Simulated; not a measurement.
# C7H6+ (doublet): energies up the ladder, part 2 of 2

Aim: energies up the ladder, for C7H6+ (doublet), with the cost of each level. Charge +1. Spin multiplicity 2.

Gaussian bases.

**6. Single point, PBE-D4/def2-TZVPP**

Input file input.yaml:

```yaml
crystal:
  periodic: [false, false, false]
  atoms:
    - { symbol: C, position_ang: [2.61278646, 0.04915911, 0.47331037] }
    - { symbol: C, position_ang: [1.56854591, -0.08228228, -0.10712732] }
    - { symbol: C, position_ang: [0.26486953, -0.21751775, -0.73093529] }
    - { symbol: C, position_ang: [-0.49594513, 1.06087278, -0.57674652] }
    - { symbol: C, position_ang: [-1.62181289, 0.84365553, 0.19799505] }
    - { symbol: C, position_ang: [-1.66678126, -0.50928544, 0.5851774] }
    - { symbol: C, position_ang: [-0.57016655, -1.17177035, 0.06216783] }
    - { symbol: H, position_ang: [3.55343129, 0.15943463, 0.96785078] }
    - { symbol: H, position_ang: [0.35297671, -0.52190286, -1.7842145] }
    - { symbol: H, position_ang: [-0.16910295, 2.00501229, -0.99383096] }
    - { symbol: H, position_ang: [-2.35477777, 1.59563424, 0.46101482] }
    - { symbol: H, position_ang: [-2.43985352, -0.96201656, 1.19286494] }
    - { symbol: H, position_ang: [-0.30926982, -2.21167335, 0.2128934] }
magnetization:
  spin_polarized: true
  initial_magnetization: 1
total_charge: 1
basis:
  gaussian: { orbitals: def2-TZVPP }
hamiltonian:
  xc: pbe
  dispersion: d4
```

Started as:

```sh
dft run input.yaml --threads 4 --pin off --max-ram 10240MiB --backend cpu --events-out ev --progress --plain --runs-dir out
```

The program printed:

```text
Warning: RAYON_NUM_THREADS=4 ignored (pool sized by the plan → 4); use --threads N
Engine: dft, aarch64-unknown-linux-gnu
Functional definition: PBE
  parameter kappa = 0.804
  parameter beta = 0.06672455060314922
  exchange = pbe_x(kappa = kappa, mu = beta*pi^2/3)
  correlation = pbe_c(beta = beta)
1614 factors; their error is unknown
mean field evaluation 1: about -7318.8468 eV, gradient 6.2e1 eV
mean field evaluation 2: about -7293.0666 eV, gradient 9.3e1 eV
mean field evaluation 4: about -7336.7848 eV, gradient 1.8e1 eV
mean field evaluation 8: about -7338.3244 eV, gradient 4.9e-1 eV
mean field evaluation 16: about -7338.2786 eV, gradient 1.7e-3 eV
mean field evaluation 32: about -7337.8054 eV, gradient 2.9e0 eV
mean field -7338.27854133 eV, -269.6767623301 hartree, gradient 5.0e-5 eV, S^2 0.755439; 2 other end points of the search recorded, 0 dependent functions left out
reference -7338.27858397 eV, -269.6767638969 hartree; 24, 23 occupied and 277, 278 virtual orbitals, 1614 factors
Total energy: -7338.57394507 eV, -269.6876182172 hartree
```

Wall time 8.3 s (4 threads of Arm Neoverse V1, shared host); peak memory 0.56 GiB.

**7. Single point, r2SCAN-D4/def2-TZVPP**

input.yaml, as its differences from that of step 6:

```diff
@@ -23,3 +23,3 @@
 hamiltonian:
-  xc: pbe
+  xc: r2scan
   dispersion: d4
```

Started as:

```sh
dft run input.yaml --threads 4 --pin off --max-ram 10240MiB --backend cpu --events-out ev --progress --plain --runs-dir out
```

The program printed:

```text
Warning: RAYON_NUM_THREADS=4 ignored (pool sized by the plan → 4); use --threads N
[... 1 set-up line as earlier in the session ...]
Functional definition: r2SCAN
  parameter k0 = 0.174
  parameter k1 = 0.065
  parameter a1 = 4.9479
  exchange = r2scan_x(k0 = k0, k1 = k1, a1 = a1)
  correlation = r2scan_c
1614 factors; their error is unknown
mean field evaluation 1: about -7327.6121 eV, gradient 5.7e1 eV
mean field evaluation 2: about -7316.3003 eV, gradient 7.4e1 eV
mean field evaluation 4: about -7343.0557 eV, gradient 1.0e1 eV
mean field evaluation 8: about -7343.5906 eV, gradient 3.2e-1 eV
mean field evaluation 16: about -7343.5527 eV, gradient 6.8e-3 eV
mean field evaluation 32: about -7342.1366 eV, gradient 4.2e0 eV
mean field -7343.55269153 eV, -269.8705837750 hartree, gradient 4.4e-5 eV, S^2 0.768092; 2 other end points of the search recorded, 0 dependent functions left out
reference -7343.55270646 eV, -269.8705843236 hartree; 24, 23 occupied and 277, 278 virtual orbitals, 1614 factors
Total energy: -7343.62755190 eV, -269.8733348426 hartree
```

Run time: 17 s. Hardware: 4 threads of Arm Neoverse V1, shared host; peak memory 0.63 GiB.

**8. Single point, B3LYP-D4/def2-TZVPP**

input.yaml, as its differences from that of step 7:

```diff
@@ -23,3 +23,3 @@
 hamiltonian:
-  xc: r2scan
+  xc: { name: B3LYP }
   dispersion: d4
```

Started as:

```sh
dft run input.yaml --threads 4 --pin off --max-ram 10240MiB --backend cpu --events-out ev --progress --plain --runs-dir out
```

The program printed:

```text
Warning: RAYON_NUM_THREADS=4 ignored (pool sized by the plan → 4); use --threads N
[... 1 set-up line as earlier in the session ...]
Functional definition: B3LYP
  parameter a0 = 0.2
  parameter ax = 0.72
  parameter ac = 0.81
  exchange = (1 - a0 - ax)*slater_x + ax*b88_x + a0*exact_x
  correlation = (1 - ac)*vwn_rpa_c + ac*lyp_c
1614 factors; their error is unknown
mean field evaluation 1: about -7333.2177 eV, gradient 5.5e1 eV
mean field evaluation 2: about -7326.0776 eV, gradient 6.6e1 eV
mean field evaluation 4: about -7347.8701 eV, gradient 7.7e0 eV
mean field evaluation 8: about -7348.1405 eV, gradient 1.8e-1 eV
mean field evaluation 16: about -7348.1228 eV, gradient 1.1e-3 eV
mean field -7348.12279335 eV, -270.0385319191 hartree, gradient 3.9e-5 eV, S^2 0.761423; 2 other end points of the search recorded, 0 dependent functions left out
reference -7348.12306931 eV, -270.0385420605 hartree; 24, 23 occupied and 277, 278 virtual orbitals, 1614 factors
Total energy: -7348.59645981 eV, -270.0559388403 hartree
```

Wall time 13 s (4 threads of Arm Neoverse V1, shared host); peak memory 1.1 GiB.

**9. Single point, wB97M-V/def2-TZVPP**

input.yaml, as its differences from that of step 8:

```diff
@@ -23,3 +23,2 @@
 hamiltonian:
-  xc: { name: B3LYP }
-  dispersion: d4
+  xc: { name: wB97M-V }
```

Started as:

```sh
dft run input.yaml --threads 4 --pin off --max-ram 10240MiB --backend cpu --events-out ev --progress --plain --runs-dir out
```

The program printed (excerpt; [...] marks lines left out):

```text
Warning: RAYON_NUM_THREADS=4 ignored (pool sized by the plan → 4); use --threads N
[...]
Functional definition: wB97M-V
[...]
  gx(w, u) = 1 - cx + cx01*u + cx10*w
  gss(w, u) = css00 + css04*u^4 + css10*w + css20*w^2 + css43*w^4*u^3
  gos(w, u) = cos00 + cos10*w + (cos20 + cos21*u)*w^2 + (cos60 + cos61*u)*w^6
[...]
      + integral(e_c_pw_mod_opposite_spin*gos(b97_w_opposite, b97_u_opposite)) + vv10(b, c)
1614 factors; their error is unknown
399 factors; integrals over basis functions are off by at most 8.2e-6 eV
[...]
mean field -7344.87319078 eV, -269.9191112272 hartree, gradient 6.5e-5 eV, S^2 0.767940; 0 other end points of the search recorded, 0 dependent functions left out
reference -7344.87324194 eV, -269.9191131074 hartree; 24, 23 occupied and 277, 278 virtual orbitals, 1614 factors
Total energy: -7344.87324194 eV, -269.9191131074 hartree
```

Wall time 26 s (4 threads of Arm Neoverse V1, shared host); peak memory 1.6 GiB.

**10. Single point, B2PLYP/def2-TZVPP**

input.yaml, as its differences from that of step 9:

```diff
@@ -23,2 +23,2 @@
 hamiltonian:
-  xc: { name: wB97M-V }
+  xc: { name: B2PLYP }
```

Started as:

```sh
dft run input.yaml --threads 4 --pin off --max-ram 10240MiB --backend cpu --events-out ev --progress --plain --runs-dir out
```

The program printed (excerpt; [...] marks lines left out):

```text
Warning: RAYON_NUM_THREADS=4 ignored (pool sized by the plan → 4); use --threads N
[...]
Functional definition: B2PLYP
[...]
1815 factors; integrals over basis functions are off by at most 9.6e-4 eV
[...]
mean field -7331.98751156 eV, -269.4455712504 hartree, gradient 8.3e-6 eV, S^2 0.787919; 0 other end points of the search recorded, 0 dependent functions left out
7 core orbitals not correlated: weight in the atoms' cores, before any rotation towards them, 1.000 or more for the frozen orbitals, at most 0.000 for the correlated occupied ones
reference -7331.98768670 eV, -269.4455776863 hartree; 17, 16 occupied and 277, 278 virtual orbitals, 1815 factors
second order -34.56621466 eV of doubles, -0.00000000 eV of singles
Total energy: -7341.32056465 eV, -269.7885546252 hartree
```

It took 16 s on 4 threads of Arm Neoverse V1, shared host; peak memory 1.2 GiB.

**11. Single point, PBE0-D4/def2-TZVPP**

input.yaml, as its differences from that of step 10:

```diff
@@ -23,2 +23,3 @@
 hamiltonian:
-  xc: { name: B2PLYP }
+  xc: pbe0
+  dispersion: d4
```

Started as:

```sh
dft run input.yaml --threads 4 --pin off --max-ram 10240MiB --backend cpu --events-out ev --progress --plain --runs-dir out
```

The program printed:

```text
Warning: RAYON_NUM_THREADS=4 ignored (pool sized by the plan → 4); use --threads N
[... 2 set-up lines as earlier in the session ...]
  parameter a = 0.25
[... 2 set-up lines as earlier in the session ...]
  exchange = (1 - a)*pbe_x(kappa = kappa, mu = beta*pi^2/3) + a*exact_x
[... 1 set-up line as earlier in the session ...]
1614 factors; their error is unknown
mean field evaluation 1: about -7326.3092 eV, gradient 5.1e1 eV
mean field evaluation 2: about -7323.0663 eV, gradient 5.6e1 eV
mean field evaluation 4: about -7338.7632 eV, gradient 5.4e0 eV
mean field evaluation 8: about -7338.9007 eV, gradient 1.9e-1 eV
mean field evaluation 16: about -7338.8960 eV, gradient 1.0e-2 eV
mean field -7338.89601207 eV, -269.6994539611 hartree, gradient 3.4e-5 eV, S^2 0.766947; 0 other end points of the search recorded, 0 dependent functions left out
reference -7338.89604445 eV, -269.6994551510 hartree; 24, 23 occupied and 277, 278 virtual orbitals, 1614 factors
Total energy: -7339.14463339 eV, -269.7085906261 hartree
```

It took 10 s on 4 threads of Arm Neoverse V1, shared host; peak memory 1.1 GiB.

**12. Single point, LDA/def2-TZVPP**

input.yaml, as its differences from that of step 11:

```diff
@@ -23,3 +23,2 @@
 hamiltonian:
-  xc: pbe0
-  dispersion: d4
+  xc: lda
```

Started as:

```sh
dft run input.yaml --threads 4 --pin off --max-ram 10240MiB --backend cpu --events-out ev --progress --plain --runs-dir out
```

The program printed:

```text
Warning: RAYON_NUM_THREADS=4 ignored (pool sized by the plan → 4); use --threads N
[... 1 set-up line as earlier in the session ...]
Functional definition: SPW92
  exchange = slater_x
  correlation = pw_c
1614 factors; their error is unknown
mean field evaluation 1: about -7258.6104 eV, gradient 6.5e1 eV
mean field evaluation 2: about -7230.0954 eV, gradient 9.9e1 eV
mean field evaluation 4: about -7277.5487 eV, gradient 2.0e1 eV
mean field evaluation 8: about -7279.5647 eV, gradient 5.3e-1 eV
mean field evaluation 16: about -7279.5215 eV, gradient 1.1e-3 eV
mean field evaluation 32: about -7279.4893 eV, gradient 1.6e0 eV
mean field -7279.52145565 eV, -267.5174792584 hartree, gradient 3.9e-5 eV, S^2 0.752261; 4 other end points of the search recorded, 0 dependent functions left out
reference -7279.52149557 eV, -267.5174807254 hartree; 24, 23 occupied and 277, 278 virtual orbitals, 1614 factors
Total energy: -7279.52149557 eV, -267.5174807254 hartree
```

Run time: 5.2 s. Hardware: 4 threads of Arm Neoverse V1, shared host; peak memory 0.55 GiB.

**13. Single point, PBE0-D4/def2-SVP**

input.yaml, as its differences from that of step 12:

```diff
@@ -21,4 +21,5 @@
 basis:
-  gaussian: { orbitals: def2-TZVPP }
+  gaussian: { orbitals: def2-SVP }
 hamiltonian:
-  xc: lda
+  xc: pbe0
+  dispersion: d4
```

Started as:

```sh
dft run input.yaml --threads 4 --pin off --max-ram 10240MiB --backend cpu --events-out ev --progress --plain --runs-dir out
```

The program printed (excerpt; [...] marks lines left out):

```text
Warning: RAYON_NUM_THREADS=4 ignored (pool sized by the plan → 4); use --threads N
[... 7 set-up lines as earlier in the session ...]
1454 factors; their error is unknown
mean field evaluation 1: about -7322.2063 eV, gradient 4.0e1 eV
mean field evaluation 2: about -7322.4710 eV, gradient 4.1e1 eV
mean field evaluation 4: about -7330.9590 eV, gradient 2.8e0 eV
mean field evaluation 8: about -7330.9971 eV, gradient 1.3e-1 eV
mean field evaluation 16: about -7330.9760 eV, gradient 2.1e-3 eV
mean field -7330.97595969 eV, -269.4083974048 hartree, gradient 1.1e-5 eV, S^2 0.766070; 0 other end points of the search recorded, 0 dependent functions left out
reference -7330.97598519 eV, -269.4083983416 hartree; 24, 23 occupied and 104, 105 virtual orbitals, 1454 factors
Total energy: -7331.22457413 eV, -269.4175338168 hartree
```

Wall time 3.1 s (4 threads of Arm Neoverse V1, shared host); peak memory 0.43 GiB.

**14. Single point, PBE-D4/def2-SVP**

input.yaml, as its differences from that of step 13:

```diff
@@ -23,3 +23,3 @@
 hamiltonian:
-  xc: pbe0
+  xc: pbe
   dispersion: d4
```

Started as:

```sh
dft run input.yaml --threads 4 --pin off --max-ram 10240MiB --backend cpu --events-out ev --progress --plain --runs-dir out
```

The program printed (excerpt; [...] marks lines left out):

```text
Warning: RAYON_NUM_THREADS=4 ignored (pool sized by the plan → 4); use --threads N
[... 6 set-up lines as earlier in the session ...]
1454 factors; their error is unknown
mean field evaluation 1: about -7316.0710 eV, gradient 4.9e1 eV
mean field evaluation 2: about -7304.6497 eV, gradient 6.9e1 eV
mean field evaluation 4: about -7330.1153 eV, gradient 7.3e0 eV
mean field evaluation 8: about -7330.3722 eV, gradient 2.3e-1 eV
mean field evaluation 16: about -7330.2942 eV, gradient 1.8e-3 eV
mean field -7330.29422664 eV, -269.3833441771 hartree, gradient 1.2e-5 eV, S^2 0.755058; 2 other end points of the search recorded, 0 dependent functions left out
reference -7330.29426435 eV, -269.3833455628 hartree; 24, 23 occupied and 104, 105 virtual orbitals, 1454 factors
Total energy: -7330.58962545 eV, -269.3941998831 hartree
```

Run time: 3 s. Hardware: 4 threads of Arm Neoverse V1, shared host; peak memory 0.22 GiB.

**15. Geometries side by side**

```tsv
level	C1–C2 (Å)	C2–C3 (Å)	C3–C4 (Å)	rotational constants (MHz)	highest frequency (cm⁻¹)	CPU time
PBE0-D4/def2-TZVP	1.2019	1.4515	1.4956	6356.5, 2189.5, 1896.8	-	6.6 min
PBE0-D4/def2-SVP	1.2130	1.4563	1.4989	6350.3, 2155.7, 1865	3454	2 min
```

Constants are for the commonest isotopes at the equilibrium geometry; times are CPU times of the relaxations.

**16. Total energies**

```tsv
level	energy (eV)	CPU time
PBE-D4/def2-TZVPP	-7338.5739	31 s
r2SCAN-D4/def2-TZVPP	-7343.6276	65 s
B3LYP-D4/def2-TZVPP	-7348.5965	49 s
wB97M-V/def2-TZVPP	-7344.8732	1.7 min
B2PLYP/def2-TZVPP	-7341.3206	62 s
PBE0-D4/def2-TZVPP	-7339.1446	40 s
LDA/def2-TZVPP	-7279.5215	18 s
PBE0-D4/def2-SVP	-7331.2246	12 s
PBE-D4/def2-SVP	-7330.5896	11 s
```

**17. Summary of results**

What follows sums up all 2 parts.

| quantity | value |
| --- | --- |
| C1–C2 at PBE0-D4/def2-SVP | 1.213 Å |
| C2–C3 at PBE0-D4/def2-SVP | 1.456 Å |
| C3–C4 at PBE0-D4/def2-SVP | 1.499 Å |
| frequencies at PBE0-D4/def2-SVP | 79 to 3454 cm⁻¹ |
| energy at PBE-D4/def2-SVP | -7330.590 eV |

The C–C distance spreads over 0.011 Å, from PBE0-D4/def2-TZVP (shortest) to PBE0-D4/def2-SVP. No mode is imaginary, so the geometry is a minimum. These totals serve in differences with atoms or fragments at the same level; alone they don't rank the methods.
